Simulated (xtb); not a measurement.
# One shape, several levels: doublet C2H10BNO+

Wanted: a comparison of 3 runs (GFN2-xTB, GFN0-xTB, GFN1-xTB) of doublet C2H10BNO+. 

The calculation is run with xtb 6.7.1.

18 further runs of the same task are left out: 18 set aside as unsound or not needed.

## (1) Starting point

The species is C2H10BNO+ (15 atoms), meant as a doublet with charge +1. SMILES of the parent species: `C[NH2+][BH2-]OC`. The coordinates come from a GFN2-xTB relaxation. This is one conformer, not always the lowest. That shape belongs to the parent species and isn't relaxed for this state.

Bond lengths: C1–N2 1.457 Å, N2–B3 1.749 Å, B3–O4 1.419 Å, O4–C5 1.394 Å, C1–H6 1.087 Å, C1–H7 1.093 Å, C1–H8 1.088 Å, N2–H9 1.015 Å, N2–H10 1.014 Å, B3–H11 1.198 Å, B3–H12 1.184 Å, C5–H13 1.097 Å, C5–H14 1.093 Å, C5–H15 1.103 Å. Some angles: C1–N2–B3 112.2°, N2–B3–O4 105.4°, B3–O4–C5 119.4°, C1–N2–H9 110.7°, C1–N2–H10 112.0°, B3–N2–H9 104.6°, B3–N2–H10 107.8°, N2–C1–H6 108.9°, N2–C1–H7 112.4°, N2–C1–H8 107.9°.

## (2) Energy and gradient at GFN2-xTB (run 1)

Input file coord:

```
$coord angs
    -1.0384400    -0.1096300     1.5840200  C
     0.3052000     0.2413600     1.1424900  N
     0.8589300    -0.7809000    -0.1644300  B
    -0.1006400    -0.6220200    -1.1982600  O
    -0.0013100     0.4681000    -2.0608900  C
    -1.0095400    -1.0873300     2.0588300  H
    -1.4532700     0.6227800     2.2808500  H
    -1.6712700    -0.1825400     0.7017900  H
     0.3236900     1.1808800     0.7589700  H
     0.9814300     0.1763700     1.8956900  H
     1.9531500    -0.3408300    -0.3756900  H
     0.8041900    -1.8701800     0.2967800  H
     1.0250800     0.6111900    -2.4206800  H
    -0.6532500     0.2859600    -2.9187200  H
    -0.3239500     1.4068000    -1.5807600  H
$end
```

On the command line:

```console
$ xtb --gfn2 --chrg 1 --uhf 1 --grad --json -- coord | tee run.log
```

Output:

```text
* xtb version 6.7.1
[...]
          :  # basis functions                  30          :
[...]
          :  # electrons                        31          :
[...]
          :  Hamiltonian                  GFN2-xTB          :
[...]
          :  net charge                          1          :
          :  unpaired electrons                  1          :
[...]
   *** convergence criteria satisfied after 15 iterations ***
[...]
         ::                     SUMMARY                     ::
         :::::::::::::::::::::::::::::::::::::::::::::::::::::
         :: total energy             -17.137584957800 Eh    ::
         :: gradient norm              0.040892484959 Eh/a0 ::
         :: HOMO-LUMO gap              9.220050310648 eV    ::
         ::.................................................::
         :: SCC energy               -17.320771987643 Eh    ::
         :: -> isotropic ES            0.118024154772 Eh    ::
         :: -> anisotropic ES         -0.003520597878 Eh    ::
         :: -> anisotropic XC          0.009159989061 Eh    ::
         :: -> dispersion             -0.005997366831 Eh    ::
         :: repulsion energy           0.183187029843 Eh    ::
         :: add. restraining           0.000000000000 Eh    ::
         :: total charge               1.000000000002 e     ::
         :::::::::::::::::::::::::::::::::::::::::::::::::::::
[...]
        16        1.3891           -0.5951745             -16.1955 (HOMO)
        17                         -0.2563439              -6.9755 (LUMO)
[...]
     #   Z          covCN         q      C6AA      α(0)
     1   6 C        3.681    -0.082    22.298     6.763
     2   7 N        3.372    -0.139    24.001     7.276
     3   5 B        3.407     0.244    17.610     6.993
     4   8 O        1.636    -0.221    17.687     5.677
     5   6 C        3.638     0.009    20.797     6.560
     6   1 H        0.925     0.107     1.718     2.050
     7   1 H        0.924     0.106     1.728     2.056
     8   1 H        0.925     0.106     1.729     2.056
     9   1 H        0.860     0.223     0.996     1.564
    10   1 H        0.860     0.230     0.965     1.539
    11   1 H        0.928     0.027     2.622     2.532
    12   1 H        0.934     0.051     2.307     2.375
    13   1 H        0.924     0.111     1.690     2.033
    14   1 H        0.924     0.114     1.659     2.014
[...]
          | TOTAL ENERGY              -17.137584957800 Eh   |
          | GRADIENT NORM               0.040892484959 Eh/α |
          | HOMO-LUMO GAP               9.220050310648 eV   |
           -------------------------------------------------
[...]
```

Standard error:

```text
normal termination of xtb
```

It took 0.047 s on 1 thread of Intel Xeon Platinum 8259CL at 2.50GHz (Skylake/Cascade Lake), shared host.

## (3) Energy and forces at GFN0-xTB (run 2)

Input file .CHRG:

```
1
```

Input file .UHF:

```
1
```

Input file mol.xyz:

```xyz
15

C     -1.03844    -0.10963     1.58402
N      0.30520     0.24136     1.14249
B      0.85893    -0.78090    -0.16443
O     -0.10064    -0.62202    -1.19826
C     -0.00131     0.46810    -2.06089
H     -1.00954    -1.08733     2.05883
H     -1.45327     0.62278     2.28085
H     -1.67127    -0.18254     0.70179
H      0.32369     1.18088     0.75897
H      0.98143     0.17637     1.89569
H      1.95315    -0.34083    -0.37569
H      0.80419    -1.87018     0.29678
H      1.02508     0.61119    -2.42068
H     -0.65325     0.28596    -2.91872
H     -0.32395     1.40680    -1.58076
```

On the command line:

```console
$ xtb mol.xyz --grad --gfn 0 | tee out.txt
```

Output:

```text
* xtb version 6.7.1
[...]
          :  # basis functions                  40          :
[...]
          :  # electrons                        31          :
[...]
 Zeroth order Hamiltonian       ...        0 min,  0.000 sec ( 11.235%)
[...]
         ::                     SUMMARY                     ::
         :::::::::::::::::::::::::::::::::::::::::::::::::::::
         :: total energy             -15.613487939681 Eh    ::
         :: gradient norm              0.073813211446 Eh/a0 ::
         :: HOMO-LUMO gap              6.232104162464 eV    ::
         ::.................................................::
         :: H0 energy                -17.058640294119 Eh    ::
         :: repulsion energy           0.205143873676 Eh    ::
         :: electrostat energy         1.287776011648 Eh    ::
         :: -> Gsolv                   0.000000000000 Eh    ::
         ::    -> Gsasa                0.000000000000 Eh    ::
         ::    -> Gshift               0.000000000000 Eh    ::
         :: dispersion energy         -0.003127128292 Eh    ::
         :: short-range corr.         -0.044640402594 Eh    ::
         :: add. restraining           0.000000000000 Eh    ::
         :: total charge               1.000000000000 e     ::
         :::::::::::::::::::::::::::::::::::::::::::::::::::::
[...]
        16        1.0000           -0.4142952             -11.2735 (HOMO)
        17                         -0.1852696              -5.0414 (LUMO)
[...]
     #   Z          covCN         q      C6AA      α(0)
     1   6 C        3.681    -0.084    24.944     7.234
     2   7 N        3.372    -0.848    43.368     9.861
     3   5 B        3.407    -0.059    38.171    10.051
     4   8 O        1.636    -0.175    16.843     5.551
     5   6 C        3.638    -0.117    25.800     7.385
     6   1 H        0.925     0.193     1.137     1.668
     7   1 H        0.924     0.187     1.167     1.689
     8   1 H        0.925     0.202     1.090     1.633
     9   1 H        0.860     0.368     0.542     1.154
    10   1 H        0.860     0.382     0.514     1.123
    11   1 H        0.928     0.196     1.116     1.652
    12   1 H        0.934     0.228     0.968     1.538
    13   1 H        0.924     0.170     1.266     1.760
    14   1 H        0.924     0.201     1.095     1.636
[...]
          | TOTAL ENERGY              -15.613487939681 Eh   |
          | GRADIENT NORM               0.073813211446 Eh/α |
          | HOMO-LUMO GAP               6.232104162464 eV   |
           -------------------------------------------------
[...]
```

Standard error:

```text
normal termination of xtb
```

Wall time 0.039 s (1 thread of Intel Xeon Platinum 8259CL at 2.50GHz (Skylake/Cascade Lake), shared host).

## (4) Energy and gradient at GFN1-xTB (run 3)

Input file input.inp:

```
$chrg 1
$spin 1
$end
```

Input file struc.xyz:

```xyz
15

C     -1.038440    -0.109630     1.584020
N      0.305200     0.241360     1.142490
B      0.858930    -0.780900    -0.164430
O     -0.100640    -0.622020    -1.198260
C     -0.001310     0.468100    -2.060890
H     -1.009540    -1.087330     2.058830
H     -1.453270     0.622780     2.280850
H     -1.671270    -0.182540     0.701790
H      0.323690     1.180880     0.758970
H      0.981430     0.176370     1.895690
H      1.953150    -0.340830    -0.375690
H      0.804190    -1.870180     0.296780
H      1.025080     0.611190    -2.420680
H     -0.653250     0.285960    -2.918720
H     -0.323950     1.406800    -1.580760
```

On the command line:

```console
$ xtb struc.xyz --gfn 1 --input input.inp --grad > struc.out 2> xtb.err
```

Output:

```text
* xtb version 6.7.1
[...]
          :  # basis functions                  40          :
[...]
          :  # electrons                        31          :
[...]
          :  Hamiltonian                  GFN1-xTB          :
[...]
          :  net charge                          1          :
          :  unpaired electrons                  1          :
[...]
   *** convergence criteria satisfied after 15 iterations ***
[...]
         ::                     SUMMARY                     ::
         :::::::::::::::::::::::::::::::::::::::::::::::::::::
         :: total energy             -18.422341571301 Eh    ::
         :: gradient norm              0.055646243958 Eh/a0 ::
         :: HOMO-LUMO gap              8.358973735561 eV    ::
         ::.................................................::
         :: SCC energy               -18.607520881805 Eh    ::
         :: -> electrostatic           0.136087976321 Eh    ::
         :: repulsion energy           0.189788384274 Eh    ::
         :: dispersion energy         -0.004609073770 Eh    ::
         :: halogen bond corr.         0.000000000000 Eh    ::
         :: add. restraining           0.000000000000 Eh    ::
         :: total charge               1.000000000021 e     ::
         :::::::::::::::::::::::::::::::::::::::::::::::::::::
[...]
        16        1.4074           -0.6438743             -17.5207 (HOMO)
        17                         -0.3366876              -9.1617 (LUMO)
[...]
     #   Z sym  total        # sym  WBO       # sym  WBO       # sym  WBO
 ---------------------------------------------------------------------------
     1   6 C    3.898 --     6 H    0.983     8 H    0.982     7 H    0.964
                             2 N    0.941
     2   7 N    3.398 --     1 C    0.941    10 H    0.915     9 H    0.914
                             3 B    0.595
     3   5 B    3.186 --     4 O    1.014    12 H    0.773    11 H    0.746
                             2 N    0.595
     4   8 O    2.072 --     3 B    1.014     5 C    0.956
     5   6 C    3.819 --    14 H    0.968     4 O    0.956    13 H    0.939
                            15 H    0.912
     6   1 H    0.993 --     1 C    0.983
     7   1 H    0.979 --     1 C    0.964
     8   1 H    0.998 --     1 C    0.982
     9   1 H    0.943 --     2 N    0.914
[...]
          | TOTAL ENERGY              -18.422341571301 Eh   |
          | GRADIENT NORM               0.055646243958 Eh/α |
          | HOMO-LUMO GAP               8.358973735561 eV   |
           -------------------------------------------------
[...]
```

Standard error:

```text
normal termination of xtb
```

Wall time 0.075 s (1 thread of Intel Xeon Platinum 8259CL at 2.50GHz (Skylake/Cascade Lake), shared host).

## (5) All runs side by side

```csv
run,level,energy (Eh),HOMO energy (eV),LUMO energy (eV),dispersion energy (kJ/mol),wall time
1,GFN2-xTB,-17.137585,-16.20,-6.98,-15.75,0.047 s
2,GFN0-xTB,-15.613488,-11.27,-5.04,-8.21,0.039 s
3,GFN1-xTB,-18.422342,-17.52,-9.16,-12.10,0.075 s
```

## (6) Results

```
                          quantity          value
               run 3: total energy   -18.42234 Eh
run 3: HOMO energy (partly filled)      -17.52 eV
                run 3: LUMO energy       -9.16 eV
          run 3: dispersion energy  -12.10 kJ/mol
   run 3: largest force on an atom     1.738 eV/Å
```

Force-field and semi-empirical energies have zeros of their own, so their totals don't compare. All runs together took 0.16 s, the longest 0.075 s.
